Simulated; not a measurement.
# Mg16Si8O32 slab, Mg16Si8CO34 slab: relaxing the atoms and single point, part 3 of 3

Aim: for Mg16Si8O32 slab, Mg16Si8CO34 slab, 4 runs in a chain (relaxing the atoms and single point).

DFT PBE+D3(BJ), scalar-relativistic, plane waves, PAW, and further levels as typed in the inputs. The steps go on from the part before.

**4. Single point: PBE**

It takes the final geometry of step 3.

input.yaml

```yaml
crystal:
  lattice:
    - [9.512, 0.0, 0.0]
    - [0.0, 11.96, 0.0]
    - [0.0, 0.0, 21.5441564]
  atoms:
    - { symbol: Mg, position: [-0.0020951448, 0.0036174282, 0.4995288951] }
    - { symbol: Mg, position: [9.8923e-05, 0.249084826, 0.4981967599] }
    - { symbol: Mg, position: [0.2299546297, 0.3750071786, 0.5865394873] }
    - { symbol: Mg, position: [0.25425, 0.125, 0.3945385395] }
    - { symbol: Si, position: [0.2099491202, 0.1266401217, 0.5434898584] }
    - { symbol: Si, position: [0.2882616446, 0.374999257, 0.4537760823] }
    - { symbol: O, position: [0.3775771404, 0.1261830385, 0.5364946144] }
    - { symbol: O, position: [0.1209645927, 0.3749995663, 0.4600730184] }
    - { symbol: O, position: [0.3706924845, 0.3749982249, 0.5235081292] }
    - { symbol: O, position: [0.1325120912, 0.1247994594, 0.4701542698] }
    - { symbol: O, position: [0.1384067122, 0.0174206707, 0.5763330553] }
    - { symbol: O, position: [0.36125, 0.26655, 0.4227279236] }
    - { symbol: O, position: [0.36125, 0.48345, 0.4227279236] }
    - { symbol: O, position: [0.1391305209, 0.237555253, 0.5745234554] }
    - { symbol: Mg, position: [9.76505e-05, 0.500922311, 0.4981933354] }
    - { symbol: Mg, position: [-0.0020974334, 0.7463823734, 0.499526789] }
    - { symbol: Mg, position: [0.2171337336, 0.875001011, 0.5795471028] }
    - { symbol: Mg, position: [0.25425, 0.625, 0.3945385395] }
    - { symbol: Si, position: [0.209947075, 0.6233600147, 0.5434856069] }
    - { symbol: Si, position: [0.2905847693, 0.8750000663, 0.4544608643] }
    - { symbol: O, position: [0.3775764725, 0.6238062767, 0.53649533] }
    - { symbol: O, position: [0.1240908781, 0.8750026082, 0.4660484493] }
    - { symbol: O, position: [0.3731543198, 0.8749984498, 0.5244040295] }
    - { symbol: O, position: [0.1325144662, 0.6252062181, 0.4701474409] }
    - { symbol: O, position: [0.1391064792, 0.512448025, 0.5745113691] }
    - { symbol: O, position: [0.36125, 0.76655, 0.4227279236] }
    - { symbol: O, position: [0.36125, 0.98345, 0.4227279236] }
    - { symbol: O, position: [0.1384089111, 0.7325789117, 0.5763297668] }
    - { symbol: Mg, position: [0.4977698862, 0.0034278458, 0.4994637461] }
    - { symbol: Mg, position: [0.4984230358, 0.2489144215, 0.4980786407] }
    - { symbol: Mg, position: [0.7297645774, 0.3749995875, 0.5839367706] }
    - { symbol: Mg, position: [0.75425, 0.125, 0.3945385395] }
    - { symbol: Si, position: [0.70960329, 0.1265148759, 0.5435184432] }
    - { symbol: Si, position: [0.7892013012, 0.3749998906, 0.45381189] }
    - { symbol: O, position: [0.877032555, 0.1266713438, 0.5362794908] }
    - { symbol: O, position: [0.6221841935, 0.374999334, 0.4620691796] }
    - { symbol: O, position: [0.8728131169, 0.3750042252, 0.5235041231] }
    - { symbol: O, position: [0.6321468215, 0.1252083613, 0.4703062163] }
    - { symbol: O, position: [0.6383072584, 0.0173713721, 0.5764506582] }
    - { symbol: O, position: [0.86125, 0.26655, 0.4227279236] }
    - { symbol: O, position: [0.86125, 0.48345, 0.4227279236] }
    - { symbol: O, position: [0.6383518302, 0.2372274624, 0.5753000545] }
    - { symbol: Mg, position: [0.4984206949, 0.5010816541, 0.4980728222] }
    - { symbol: Mg, position: [0.4977640421, 0.7465703856, 0.499462555] }
    - { symbol: Mg, position: [0.717382114, 0.8749953859, 0.5796105545] }
    - { symbol: Mg, position: [0.75425, 0.625, 0.3945385395] }
    - { symbol: Si, position: [0.7095941988, 0.6234865479, 0.5435153425] }
    - { symbol: Si, position: [0.7907561865, 0.8750002669, 0.4544997065] }
    - { symbol: O, position: [0.87702225, 0.6233351925, 0.536278978] }
    - { symbol: O, position: [0.6242532001, 0.874995277, 0.4661493321] }
    - { symbol: O, position: [0.8732761964, 0.8749997869, 0.5244344432] }
    - { symbol: O, position: [0.6321403195, 0.6247917061, 0.4703048538] }
    - { symbol: O, position: [0.6383421336, 0.5127708547, 0.575295782] }
    - { symbol: O, position: [0.86125, 0.76655, 0.4227279236] }
    - { symbol: O, position: [0.86125, 0.98345, 0.4227279236] }
    - { symbol: O, position: [0.6382913699, 0.7326252023, 0.5764528896] }
    - { symbol: O, position: [0.3710061634, 0.3752662114, 0.6678211741] }
    - { symbol: C, position: [0.4916500732, 0.3751217217, 0.6788739125] }
    - { symbol: O, position: [0.6101740677, 0.3749381131, 0.6924982576] }
scf:
  occupations: { method: gaussian, width: 0.02 }
output:
  forces: true
hamiltonian:
  xc: pbe
kpoints:
  mp_grid: { grid: [2, 2, 1] }
efield:
  axis: 3
  dipole_correction: true
```

On the command line:

```console
dft run input.yaml --threads 8 --pin off --max-ram 12288MiB --backend cpu --events-out ev --progress --plain --runs-dir out
```

Log, cut to the lines that bear on the results:

```text
Warning: RAYON_NUM_THREADS=8 ignored (pool sized by the plan → 8); use --threads N
[...]
Pseudopotentials: kind: paw
Pseudopotential: Mg, paw, valence charge 10, recommended cutoff 420 eV (normal), Mg.paw
Pseudopotential: Si, paw, valence charge 4, recommended cutoff 420 eV (normal), Si.paw
Pseudopotential: O, paw, valence charge 6, recommended cutoff 420 eV (normal), O.paw
Pseudopotential: C, paw, valence charge 4, recommended cutoff 420 eV (normal), C.paw
[...]
--- Forces (eV/Å), atoms counted from 1 ---
  atom   1  Mg     0.00091274    -0.00338801     0.00446429
  atom   2  Mg    -0.00024536     0.00038296     0.00081014
  atom   3  Mg    -0.01172510     0.00077981     0.07747795
  atom   4  Mg     1.14511466     0.07392100     3.20792434
  atom   5  Si    -0.00718238    -0.00615402     0.04820155
  atom   6  Si     0.00035764    -0.00000796    -0.05462690
  atom   7  O      0.00126077    -0.00209826     0.01707695
  atom   8  O     -0.00317614     0.00004923    -0.01803699
[...]
--- Band table (eV) ---
[...]
```

It took 36 s on 8 threads of Arm Neoverse V2, shared host; peak memory 9.7 GiB.

**5. Single point: r2SCAN+rVV10**

It takes the final geometry of step 3.

input.yaml, as its differences from that of step 4:

```diff
@@ -70,3 +70,4 @@
 hamiltonian:
-  xc: pbe
+  xc: r2scan
+  dispersion: rvv10
 kpoints:
```

On the command line:

```console
dft run input.yaml --threads 8 --pin off --max-ram 12288MiB --backend cpu --events-out ev --progress --plain --runs-dir out
```

Log, cut to the lines that bear on the results:

```text
Warning: RAYON_NUM_THREADS=8 ignored (pool sized by the plan → 8); use --threads N
[...]
Pseudopotentials: kind: paw
Pseudopotential: Mg, paw, valence charge 10, recommended cutoff 500 eV (meta_gga), Mg.paw
Pseudopotential: Si, paw, valence charge 4, recommended cutoff 500 eV (meta_gga), Si.paw
Pseudopotential: O, paw, valence charge 6, recommended cutoff 500 eV (meta_gga), O.paw
[...]
--- Forces (eV/Å), atoms counted from 1 ---
  atom   1  Mg    -0.00650451    -0.01396268     0.02403572
  atom   2  Mg    -0.01783370     0.01959251     0.01808488
  atom   3  Mg     0.01565884     0.00090771    -0.00193906
  atom   4  Mg     1.20369250     0.07890637     3.53973455
  atom   5  Si    -0.12704675    -0.00031172     0.06420773
  atom   6  Si     0.21727033    -0.00002714     0.02065697
  atom   7  O     -0.35120003    -0.00190306    -0.10177758
  atom   8  O      0.37655103     0.00005109     0.07183482
[...]
--- Band table (eV) ---
[...]
```

It took 2.3 min on 8 threads of Arm Neoverse V2, shared host; peak memory 9.8 GiB.

**6. The runs side by side**

What follows sums up all 3 parts.

| step | system | level | energy (eV) | gap on the mesh (eV) | time |
| --- | --- | --- | --- | --- | --- |
| 2 | Mg16Si8O32 slab | PBE+D3(BJ) | -54093.350 | 1.76 | 2.3 min |
| 3 | Mg16Si8CO34 slab | PBE+D3(BJ) | -55478.856 | 1.76 | 6.5 min |
| 4 | Mg16Si8CO34 slab | PBE | -55470.792 | 1.76 | 36 s |
| 5 | Mg16Si8CO34 slab | r2SCAN+rVV10 | -55564.915 | 2.29 | 2.3 min |

Totals of different systems or levels have different zeros; only balanced differences at one level mean anything.

The rows set the runs side by side; convergence of the settings was not tested in this session.

These are semilocal Kohn-Sham gaps, which aren't the measured quantity. Such gaps usually fall short of the measured ones.
